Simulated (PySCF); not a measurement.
# Cf⁷⁸⁺, Cf⁷⁹⁺: ionisation energy in even-tempered 16s13p7d4f3g, part 2 of 2

Aim: the ionisation energy of californium from differences of total energies, at each level of theory, and how far each lands from the tabulated value where there is one.

PySCF 2.14.0; even-tempered 16s13p7d4f3g, scalar relativity by spin-free X2C-1e. The scripts are equivalent inputs of a driver's runs.

### Step 3. Cf⁷⁹⁺, method by method

**UHF**

Contents of input.py:

```python
from pyscf import gto, scf, dft, mp, cc
mol = gto.M(atom="Cf 0 0 0", charge=79, spin=1, symmetry="D2h",
            basis=gto.etbs([(0, 16, 28, 2.5), (1, 13, 37, 2.5), (2, 7, 37, 2.5), (3, 4, 130, 2.7), (4, 3, 190, 2.7)]),
            nucmod="G")
mf = scf.UHF(mol).sfx2c1e()
mf.irrep_nelec = {'Ag': (3, 3), 'B1g': (1, 0), 'B1u': (2, 2), 'B2u': (2, 2), 'B3u': (2, 2)}
mf.kernel()
```

The program printed:

```text
damping factor = 0
level_shift factor = 0
DIIS = <class 'pyscf.scf.diis.CDIIS'>
diis_start_cycle = 1
diis_space = 10
diis_damp = 0
SCF conv_tol = 1e-09
SCF conv_tol_grad = None
number electrons alpha = 10  beta = 9
cycle= 1 E= -25134.0408300675  delta_E= -0.0082  |g|= 0.0499  |ddm|= 0.00835
cycle= 2 E= -25134.0408450887  delta_E= -1.5e-05  |g|= 0.00322  |ddm|= 0.000516
cycle= 3 E= -25134.0408451822  delta_E= -9.35e-08  |g|= 0.000109  |ddm|= 4.63e-05
cycle= 4 E= -25134.0408451823  delta_E= -9.82e-11  |g|= 1.32e-06  |ddm|= 1.68e-06
converged SCF energy = -25134.0408451823  <S^2> = 0.75004762  2S+1 = 2.0000476
```

It used 26 s of CPU time after the integrals (shared host).

Orbital energies by shell (radii are means over both spins):

```csv
shell,electrons,mean orbital energy (eV),spread (eV),rms radius (bohr)
1s α,1,-142879.2,0,0.0138
1s β,1,-142879.0,0,0.0138
2s α,1,-33069.8,0,0.0556
2s β,1,-33057.5,0,0.0556
2p α,3,-28349.5,3.210,0.0532
2p β,3,-28335.8,13.479,0.0532
3s α,1,-12900.8,0,0.136
3s β,1,-12884.6,0,0.136
3p α,3,-11534.7,6.644,0.140
3p β,3,-11515.8,16.211,0.140
3d α,1,-10581.1,0,0.126
```

⟨S²⟩ = 0.750, ⟨L²⟩ = 6.00.

Spin-orbit constants on these orbitals (cm⁻¹; bare nucleus, screened nucleus, mean field): 3d 1015000, 911400, 907100. To first order in LS coupling the lowest level has J = 3/2 and lies 169 eV below the centre of the term.

Spin-orbit coupling, absent here, splits the open shell strongly.

**LDA**

input.py differs from the last one in:

```diff
@@ -4,3 +4,3 @@
             nucmod="G")
-mf = scf.UHF(mol).sfx2c1e()
+mf = dft.UKS(mol, xc="LDA,VWN").sfx2c1e()
 mf.irrep_nelec = {'Ag': (3, 3), 'B1g': (1, 0), 'B1u': (2, 2), 'B2u': (2, 2), 'B3u': (2, 2)}
```

The program printed:

```text
damping factor = 0
level_shift factor = 0
DIIS = <class 'pyscf.scf.diis.CDIIS'>
diis_start_cycle = 1
diis_space = 10
diis_damp = 0
SCF conv_tol = 1e-09
SCF conv_tol_grad = None
number electrons alpha = 10  beta = 9
XC functionals = LDA,VWN
    P. A. M. Dirac.,  Math. Proc. Cambridge Philos. Soc. 26, 376 (1930)
    F. Bloch.,  Z. Phys. 57, 545 (1929)
    S. H. Vosko, L. Wilk, and M. Nusair.,  Can. J. Phys. 58, 1200 (1980)
cycle= 1 E= -25120.285915062  delta_E= -0.0369  |g|= 0.112  |ddm|= 0.0221
cycle= 2 E= -25120.2859250405  delta_E= -9.98e-06  |g|= 0.0049  |ddm|= 0.000429
cycle= 3 E= -25120.2859250682  delta_E= -2.78e-08  |g|= 0.000109  |ddm|= 2.54e-05
cycle= 4 E= -25120.2859250682  delta_E= -4e-11  |g|= 1.1e-06  |ddm|= 8.16e-07
converged SCF energy = -25120.2859250682  <S^2> = 0.75001012  2S+1 = 2.0000101
```

CPU time 1.5 s on a shared host, the integrals not counted.

**PBE**

input.py differs from the last one in:

```diff
@@ -4,3 +4,3 @@
             nucmod="G")
-mf = dft.UKS(mol, xc="LDA,VWN").sfx2c1e()
+mf = dft.UKS(mol, xc="PBE").sfx2c1e()
 mf.irrep_nelec = {'Ag': (3, 3), 'B1g': (1, 0), 'B1u': (2, 2), 'B2u': (2, 2), 'B3u': (2, 2)}
```

The program printed:

```text
damping factor = 0
level_shift factor = 0
DIIS = <class 'pyscf.scf.diis.CDIIS'>
diis_start_cycle = 1
diis_space = 10
diis_damp = 0
SCF conv_tol = 1e-09
SCF conv_tol_grad = None
number electrons alpha = 10  beta = 9
XC functionals = PBE
    J. P. Perdew, K. Burke, and M. Ernzerhof.,  Phys. Rev. Lett. 77, 3865 (1996)
    J. P. Perdew, K. Burke, and M. Ernzerhof.,  Phys. Rev. Lett. 78, 1396 (1997)
    J. P. Perdew, K. Burke, and M. Ernzerhof.,  Phys. Rev. Lett. 77, 3865 (1996)
    J. P. Perdew, K. Burke, and M. Ernzerhof.,  Phys. Rev. Lett. 78, 1396 (1997)
cycle= 1 E= -25139.6773445604  delta_E= -0.0367  |g|= 0.061  |ddm|= 0.0154
cycle= 2 E= -25139.677348663  delta_E= -4.1e-06  |g|= 0.0015  |ddm|= 0.000309
cycle= 3 E= -25139.6773486676  delta_E= -4.68e-09  |g|= 5.18e-05  |ddm|= 1.05e-05
cycle= 4 E= -25139.6773486677  delta_E= -1.09e-11  |g|= 1.22e-06  |ddm|= 3.38e-07
converged SCF energy = -25139.6773486677  <S^2> = 0.75001495  2S+1 = 2.000015
```

CPU time 1.9 s on a shared host, the integrals not counted.

**PBE0**

input.py differs from the last one in:

```diff
@@ -4,3 +4,3 @@
             nucmod="G")
-mf = dft.UKS(mol, xc="PBE").sfx2c1e()
+mf = dft.UKS(mol, xc="PBE0").sfx2c1e()
 mf.irrep_nelec = {'Ag': (3, 3), 'B1g': (1, 0), 'B1u': (2, 2), 'B2u': (2, 2), 'B3u': (2, 2)}
```

The program printed:

```text
damping factor = 0
level_shift factor = 0
DIIS = <class 'pyscf.scf.diis.CDIIS'>
diis_start_cycle = 1
diis_space = 10
diis_damp = 0
SCF conv_tol = 1e-09
SCF conv_tol_grad = None
number electrons alpha = 10  beta = 9
XC functionals = PBE0
    C. Adamo and V. Barone.,  J. Chem. Phys. 110, 6158 (1999)
    M. Ernzerhof and G. E. Scuseria.,  J. Chem. Phys. 110, 5029 (1999)
cycle= 1 E= -25138.4961076528  delta_E= -0.023  |g|= 0.0448  |ddm|= 0.0126
cycle= 2 E= -25138.4961101133  delta_E= -2.46e-06  |g|= 0.000897  |ddm|= 0.000227
cycle= 3 E= -25138.4961101154  delta_E= -2.09e-09  |g|= 3.73e-05  |ddm|= 6.78e-06
cycle= 4 E= -25138.4961101154  delta_E=    0  |g|= 1.51e-06  |ddm|= 3.09e-07
converged SCF energy = -25138.4961101154  <S^2> = 0.7500211  2S+1 = 2.0000211
```

CPU time 4 s on a shared host, the integrals not counted.

**r2SCAN**

input.py differs from the last one in:

```diff
@@ -4,3 +4,3 @@
             nucmod="G")
-mf = dft.UKS(mol, xc="PBE0").sfx2c1e()
+mf = dft.UKS(mol, xc="R2SCAN").sfx2c1e()
 mf.irrep_nelec = {'Ag': (3, 3), 'B1g': (1, 0), 'B1u': (2, 2), 'B2u': (2, 2), 'B3u': (2, 2)}
```

The program printed:

```text
damping factor = 0
level_shift factor = 0
DIIS = <class 'pyscf.scf.diis.CDIIS'>
diis_start_cycle = 1
diis_space = 10
diis_damp = 0
SCF conv_tol = 1e-09
SCF conv_tol_grad = None
number electrons alpha = 10  beta = 9
XC functionals = R2SCAN
    J. W. Furness, A. D. Kaplan, J. Ning, J. P. Perdew, and J. Sun.,  J. Phys. Chem. Lett. 11, 8208-8215 (2020)
    J. W. Furness, A. D. Kaplan, J. Ning, J. P. Perdew, and J. Sun.,  J. Phys. Chem. Lett. 11, 9248-9248 (2020)
    J. W. Furness, A. D. Kaplan, J. Ning, J. P. Perdew, and J. Sun.,  J. Phys. Chem. Lett. 11, 8208-8215 (2020)
    J. W. Furness, A. D. Kaplan, J. Ning, J. P. Perdew, and J. Sun.,  J. Phys. Chem. Lett. 11, 9248-9248 (2020)
cycle= 1 E= -25138.5268850965  delta_E= -0.0213  |g|= 0.0548  |ddm|= 0.0137
cycle= 2 E= -25138.5268879138  delta_E= -2.82e-06  |g|= 0.00138  |ddm|= 0.000228
cycle= 3 E= -25138.5268879164  delta_E= -2.6e-09  |g|= 5.09e-05  |ddm|= 7.21e-06
cycle= 4 E= -25138.5268879164  delta_E=    0  |g|= 1.31e-06  |ddm|= 3.14e-07
converged SCF energy = -25138.5268879164  <S^2> = 0.75002523  2S+1 = 2.0000252
```

CPU time 4.5 s on a shared host, the integrals not counted.

**B97-3**

input.py differs from the last one in:

```diff
@@ -4,3 +4,3 @@
             nucmod="G")
-mf = dft.UKS(mol, xc="R2SCAN").sfx2c1e()
+mf = dft.UKS(mol, xc="HYB_GGA_XC_B97_3").sfx2c1e()
 mf.irrep_nelec = {'Ag': (3, 3), 'B1g': (1, 0), 'B1u': (2, 2), 'B2u': (2, 2), 'B3u': (2, 2)}
```

The program printed:

```text
damping factor = 0
level_shift factor = 0
DIIS = <class 'pyscf.scf.diis.CDIIS'>
diis_start_cycle = 1
diis_space = 10
diis_damp = 0
SCF conv_tol = 1e-09
SCF conv_tol_grad = None
number electrons alpha = 10  beta = 9
XC functionals = HYB_GGA_XC_B97_3
    T. W. Keal and D. J. Tozer.,  J. Chem. Phys. 123, 121103 (2005)
cycle= 1 E= -25137.85238759  delta_E= -0.0219  |g|= 0.0516  |ddm|= 0.0128
cycle= 2 E= -25137.8523898408  delta_E= -2.25e-06  |g|= 0.000639  |ddm|= 0.000201
cycle= 3 E= -25137.8523898425  delta_E= -1.69e-09  |g|= 1.85e-05  |ddm|= 6.01e-06
cycle= 4 E= -25137.8523898425  delta_E= 1.46e-11  |g|= 5.04e-07  |ddm|= 2.13e-07
converged SCF energy = -25137.8523898425  <S^2> = 0.7500209  2S+1 = 2.0000209
```

It used 4 s of CPU time after the integrals (shared host).

**B3LYP**

input.py differs from the last one in:

```diff
@@ -4,3 +4,3 @@
             nucmod="G")
-mf = dft.UKS(mol, xc="HYB_GGA_XC_B97_3").sfx2c1e()
+mf = dft.UKS(mol, xc="B3LYP").sfx2c1e()
 mf.irrep_nelec = {'Ag': (3, 3), 'B1g': (1, 0), 'B1u': (2, 2), 'B2u': (2, 2), 'B3u': (2, 2)}
```

The program printed:

```text
damping factor = 0
level_shift factor = 0
DIIS = <class 'pyscf.scf.diis.CDIIS'>
diis_start_cycle = 1
diis_space = 10
diis_damp = 0
SCF conv_tol = 1e-09
SCF conv_tol_grad = None
number electrons alpha = 10  beta = 9
XC functionals = B3LYP
    P. J. Stephens, F. J. Devlin, C. F. Chabalowski, and M. J. Frisch.,  J. Phys. Chem. 98, 11623 (1994)
cycle= 1 E= -25138.7067516517  delta_E= -0.0256  |g|= 0.0441  |ddm|= 0.0135
cycle= 2 E= -25138.7067542685  delta_E= -2.62e-06  |g|= 0.00116  |ddm|= 0.000255
cycle= 3 E= -25138.706754271  delta_E= -2.57e-09  |g|= 4.94e-05  |ddm|= 7.9e-06
cycle= 4 E= -25138.706754271  delta_E= -1.09e-11  |g|= 1.37e-06  |ddm|= 3.47e-07
converged SCF energy = -25138.706754271  <S^2> = 0.75001941  2S+1 = 2.0000194
```

It used 4 s of CPU time after the integrals (shared host).

**MP2 (outer shells)**

input.py differs from the last one in:

```diff
@@ -4,4 +4,5 @@
             nucmod="G")
-mf = dft.UKS(mol, xc="B3LYP").sfx2c1e()
+mf = scf.UHF(mol).sfx2c1e()
 mf.irrep_nelec = {'Ag': (3, 3), 'B1g': (1, 0), 'B1u': (2, 2), 'B2u': (2, 2), 'B3u': (2, 2)}
 mf.kernel()
+mp.UMP2(mf, frozen=5).kernel()
```

The driver printed no log here.

CPU time 2.6 s on a shared host, the integrals not counted.

With 9 electrons correlated, the MP2 correlation energy is -0.50115 hartree (-0.13102 same spin, -0.37012 opposite spin); the SCS form gives -0.48782. Largest pairs of shells: 3p-3p -0.3519, 3s-3p -0.0633, 3p-3d -0.0591, 3s-3s -0.0145, 3s-3d -0.0124.

Radial density 4πr²ρ of Cf⁷⁹⁺ at UHF, without picture-change correction:

```csv
r (bohr),density,spin density
0.000251,12.1,0.000
0.000422,21.6,0.000
0.000710,37.6,0.000
0.00119,62.2,-0.001
0.00201,96.4,-0.001
0.00338,134,-0.001
0.00568,156,-0.001
0.00956,144,0.002
0.0161,123,0.041
0.0270,164,0.398
0.0455,162,2.520
0.0765,76.8,7.869
0.129,85.4,7.548
0.216,13.0,0.978
0.364,0.0859,0.008
```

### Step 4. Orbital energies side by side

Highest occupied Hartree-Fock shell of each state: Cf⁷⁸⁺ 3d α at -10394.6 eV; Cf⁷⁹⁺ 3d α at -10581.1 eV.

### Step 5. The energy differences

Ionisation energy: Cf⁷⁸⁺ [Ar] 3d2 (3F) → Cf⁷⁹⁺ [Ar] 3d1 (2D).

```csv
method,value (eV),less the reference (eV),"CPU time, both states (s)"
UHF,10392.4,-157.6,52
LDA,10388.0,-162.0,2.9
PBE,10390.6,-159.4,3.8
PBE0,10391.4,-158.6,8.1
r2SCAN,10394.3,-155.7,9
B97-3,10391.3,-158.7,7.3
B3LYP,10392.0,-158.0,8.1
MP2 (outer shells),10392.1,-157.9,57
SCS-MP2 (outer shells),10392.1,-157.9,57
```

Reference: 10550 ± 120 eV (theoretical estimate listed by NIST; NIST Atomic Spectra Database, ionization energies). Spin-orbit coupling is strong in these open shells (close to jj coupling). The scalar numbers leave it out, so it can dominate the gap to the real levels. For this ion Breit and QED terms and the two-electron picture change, all absent here, are large against electron correlation.

Times are CPU seconds on a shared host without the integrals; correlated rows include their Hartree-Fock run, whose time holds the symmetry-adapted start and any spin-orbit constants, while functionals begin from orbitals already made.

### Step 6. Results

What follows sums up all 2 parts.

```
                quantity                                                              value
ionisation energy, Cf⁷⁸⁺  UHF 10392.4, MP2 (outer shells) 10392.1 eV; reference 10550 ± 120
```

In words: The methods span 6.226 eV, from LDA (10388.0) to r2SCAN (10394.3). The reference is uncertain or not like for like (spin-orbit coupling or other relativistic terms), so no ranking of close methods is drawn. The basis is finite, and no extrapolation was made.
